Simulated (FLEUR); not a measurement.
# GdO (Pm-3m) in FLEUR: single point with LDA+U

Aim: the single point of GdO with LDA+U.

Program: FLEUR MaX-R8.1 (later development tree). These are calculated values, not measurements. Logs are shortened: lines on timing, memory, paths and dates and some standing lists are left out, and cuts for length are marked.

**1. Starting point**

The structure is cubic, space group Pm-3m (No. 221). Conventional cell: a = 2.802 Å, b = 2.802 Å, c = 2.802 Å, α = 90.00°, β = 90.00°, γ = 90.00°. Gd (site symmetry m-3m) has 8 O at 2.43 Å as nearest neighbours. O (site symmetry m-3m) has 8 Gd at 2.43 Å as nearest neighbours.

The cell comes from a database or a generator and needn't be the stable form of this composition.

**2. Single point, LDA+U**

Contents of inp.xml:

```xml
<?xml version="1.0" encoding="UTF-8" standalone="no"?>
<fleurInput fleurInputVersion="0.39">
   <comment>
      GdO                                                                                                 
   </comment>
   <calculationSetup>
      <cutoffs Kmax="4.31" Gmax="13.4" GmaxXC="13.4" numbands="0"/>
      <scfLoop itmax="100" minDistance="0.0002" maxIterBroyd="50" imix="Anderson" alpha="0.05" precondParam="0.0" spinf="2.0" sdNocoIR="T"/>
      <coreElectrons ctail="T" frcor="F" kcrel="0" coretail_lmax="0"/>
      <xcFunctional name="vwn" relativisticCorrections="F"/>
      <magnetism jspins="1"/>
      <soc l_soc="F" theta="0.0" phi="0.0" spav="F"/>
      <expertModes spex="0" secvar="F"/>
      <geometryOptimization l_f="F" forcealpha="1.0" forcemix="BFGS" epsdisp="0.00001" epsforce="0.00001"/>
      <ldaU l_linMix="F" mixParam="0.05" spinf="1.0"/>
   </calculationSetup>
   <cell>
      <bzIntegration valenceElectrons="24.0" mode="gauss" fermiSmearingEnergy="0.00183747">
         <kPointListSelection listName="default-1"/>
         <!-- k-points included here -->
         <xi:include xmlns:xi="http://www.w3.org/2001/XInclude" href="kpts.xml"> </xi:include>
      </bzIntegration>
      <!-- symmetry operations included here -->
      <xi:include xmlns:xi="http://www.w3.org/2001/XInclude" href="sym.xml"> </xi:include>
      <bulkLattice scale="1.0">
         <bravaisMatrix>
            <row-1>    5.2946606585357543     0.0000000000000000     0.0000000000000000</row-1>
            <row-2>    0.0000000000000000     5.2946606585357543     0.0000000000000000</row-2>
            <row-3>    0.0000000000000000     0.0000000000000000     5.2946606585357543</row-3>
         </bravaisMatrix>
      </bulkLattice>
   </cell>
   <atomSpecies>
      <species name="Gadolinium (Gd)" element="Gd" atomicNumber="64">
         <mtSphere radius="2.45" gridPoints="811" logIncrement="0.016"/>
         <atomicCutoffs lmax="10" lnonsphr="10"/>
         <electronConfig flipSpins="F">
            <coreConfig>(1s1/2) (2s1/2) (2p1/2) (2p3/2) (3s1/2) (3p1/2) (3p3/2) (4s1/2) (3d3/2) (3d5/2) (4p1/2) (4p3/2) (4d3/2) (4d5/2)</coreConfig>
            <valenceConfig>(5s1/2) (5p1/2) (5p3/2) (6s1/2) (4f5/2) (4f7/2) (5d3/2) (5d5/2)</valenceConfig>
            <stateOccupation state="(4f5/2)" spinUp="1.500000" spinDown="1.500000"/>
            <stateOccupation state="(4f7/2)" spinUp="2.000000" spinDown="2.000000"/>
            <stateOccupation state="(5d3/2)" spinUp="0.200000" spinDown="0.200000"/>
            <stateOccupation state="(5d5/2)" spinUp="0.300000" spinDown="0.300000"/>
         </electronConfig>
         <energyParameters s="6" p="5" d="5" f="4"/>
         <ldaU l="3" U="3" J="0.0" l_amf="F"/>
         <lo type="SCLO" l="0" n="5" eDeriv="0"/>
         <lo type="HELO" l="1" n="6" eDeriv="0"/>
         <lo type="HELO" l="1" n="6" eDeriv="1"/>
         <lo type="SCLO" l="2" n="5" eDeriv="2"/>
      </species>
      <species name="Oxygen (O)" element="O" atomicNumber="8">
         <mtSphere radius="1.67" gridPoints="553" logIncrement="0.019"/>
         <atomicCutoffs lmax="8" lnonsphr="8"/>
         <electronConfig flipSpins="F">
            <coreConfig>(1s1/2)</coreConfig>
            <valenceConfig>(2s1/2) (2p1/2) (2p3/2)</valenceConfig>
            <stateOccupation state="(2p1/2)" spinUp="0.666667" spinDown="0.666667"/>
            <stateOccupation state="(2p3/2)" spinUp="1.333333" spinDown="1.333333"/>
         </electronConfig>
         <energyParameters s="2" p="2" d="3" f="4"/>
         <lo type="SCLO" l="0" n="2" eDeriv="2"/>
         <lo type="SCLO" l="1" n="2" eDeriv="2"/>
         <lo type="SCLO" l="2" n="3" eDeriv="2"/>
      </species>
   </atomSpecies>
   <atomGroups>
      <atomGroup species="Gadolinium (Gd)">
         <relPos label="                   1">.0000000000 .0000000000 .0000000000</relPos>
         <force calculate="T" relaxXYZ="TTT"/>
      </atomGroup>
      <atomGroup species="Oxygen (O)">
         <relPos label="                   2">1.000/2.000 1.000/2.000 1.000/2.000</relPos>
         <force calculate="T" relaxXYZ="TTT"/>
      </atomGroup>
   </atomGroups>
   <output dos="F" band="F" slice="F">
      <checks vchk="F" cdinf="F"/>
      <bandDOS minEnergy="-.5*Htr" maxEnergy="0.5*Htr" sigma="0.015" storeEVData="T"/>
      <vacuumDOS vacdos="F" integ="F" star="F" nstars="0" locx1="0.0" locy1="0.0" locx2="0.0" locy2="0.0" nstm="0" tworkf="0.0"/>
      <unfoldingBand unfoldBand="F" supercellX="1" supercellY="1" supercellZ="1"/>
      <plotting iplot="0" polar="F">
         <plot TwoD="T" vec1="  1.0  0.0  0.0" vec2="  0.0  1.0  0.0" vec3="  0.0  0.0  1.0" zero="  0.0  0.0  0.0" file="plot"/>
      </plotting>
      <chargeDensitySlicing numkpt="0" minEigenval="0.0" maxEigenval="0.0" nnne="0" pallst="F"/>
      <specialOutput eonly="F"/>
      <moessbauerParams electricFieldGradient="T" isomerShift="T" coreHyperfine="T" valenceHyperfine="T"/>
      <magneticCircularDichroism mcd="F" energyLo="-10.0" energyUp="0.0"/>
   </output>
  <!-- We include the file relax.xml here to enable relaxations (see documentation) -->
  <xi:include xmlns:xi="http://www.w3.org/2001/XInclude" href="relax.xml"> <xi:fallback/> </xi:include>
</fleurInput>
```

Contents of crystal.txt:

```
GdO
&input cartesian=F /
2.8018137600  0.0000000000  0.0000000000
0.0000000000  2.8018137600  0.0000000000
0.0000000000  0.0000000000  2.8018137600
1.8897261246
1.0 1.0 1.0

2
64 0.0000000000  0.0000000000  0.0000000000
8 0.5000000000  0.5000000000  0.5000000000

&kpt div1=7 div2=7 div3=7 gamma=T /
```

Potentials or basis: all-electron, FLAPW.

Started as:

```bash
inpgen -f crystal.txt -profile fastHighL
# inp.xml edited to the form shown
fleur_MPI
```

Output:

```text
Welcome to FLEUR        (www.flapw.de)
      MaX-Release 8.1          (www.max-centre.eu)

 ========== k-point set info ==========
 Selected k-point list: default-1
 k-point list type: mesh
 7 x 7 x 7
 Number of k points: 20

 ------------Calculation Setup---------------------------
 Number of MPI-tasks      :            1
 Number of PE/node        :            1
 Number of OMP-threads    :            1
 Most efficient MPI parallelization for:
           1           2           4           5          10          20
 Additional eigenvalue parallelization possible
 Number of basis functions:          247
 Approximate size of matrices (H+S) per k-point:         0.001 GB
 --------------------------------------------------------
 no density matrix found ... skipping LDA+U
 Reset of history
 Iteration:     1   Distance:      49.06521359 me/bohr^3
 Iteration:     2   Distance:      76.76317734 me/bohr^3
 Iteration:     3   Distance:      72.14790537 me/bohr^3
 Iteration:     4   Distance:      50.62077685 me/bohr^3
 Iteration:     5   Distance:      86.54204441 me/bohr^3
 Iteration:     6   Distance:      42.83812409 me/bohr^3
 Iteration:     7   Distance:      11.68788280 me/bohr^3
 Iteration:     8   Distance:       2.31688757 me/bohr^3
 Iteration:     9   Distance:       2.91915347 me/bohr^3
 Iteration:    10   Distance:       0.39782924 me/bohr^3
 Iteration:    11   Distance:       0.33047440 me/bohr^3
 Iteration:    12   Distance:       0.12011976 me/bohr^3
 Iteration:    13   Distance:       0.06558781 me/bohr^3
 Iteration:    14   Distance:       0.02419817 me/bohr^3
 Iteration:    15   Distance:       0.02160102 me/bohr^3
 Iteration:    16   Distance:       0.00657540 me/bohr^3
 Iteration:    17   Distance:       0.00530772 me/bohr^3
 Iteration:    18   Distance:       0.00063038 me/bohr^3
 Iteration:    19   Distance:       0.00062773 me/bohr^3
 Iteration:    20   Distance:       0.00016132 me/bohr^3

 ********************************************************************
 Run finished successfully
 Stop message:
   all done
 ********************************************************************
```

Wall time 14 s (1 thread of Arm Neoverse V2, shared host); peak memory 0.06 GiB.

Results:

```yaml
Free_energy: -308782.8914 eV
Valence_electrons_inside_the_program's_atomic_spheres: Gd 15.90; O 5.40 (radii Gd 2.45, O 1.67 bohr)
```

Eigenvalues of the final occupation matrices:
```tsv
site	spin	trace	eigenvalues
atom type 1	1	7.51	0.08 0.59 0.59 0.59 1.89 1.89 1.89
```

Core levels (eV from the Fermi level):
| atom | levels |
| --- | --- |
| 1 Gd | 1s1/2 -49996.3, 2s1/2 -8244.5, 2p1/2 -7830.8, 2p3/2 -7135.7, 3s1/2 -1819.8, 3p1/2 -1640.3, 3p3/2 -1497.7, 4s1/2 -358.7, 3d3/2 -1186.6, 3d5/2 -1155.5, 4p1/2 -288.8, 4p3/2 -256.9, 4d3/2 -141.7, 4d5/2 -135.9 |
| 2 O | 1s1/2 -503.4 |

Caveat: with Gaussian smearing the program prints no entropy term, so the energy of a metal isn't a free energy; the run has no spin polarisation.
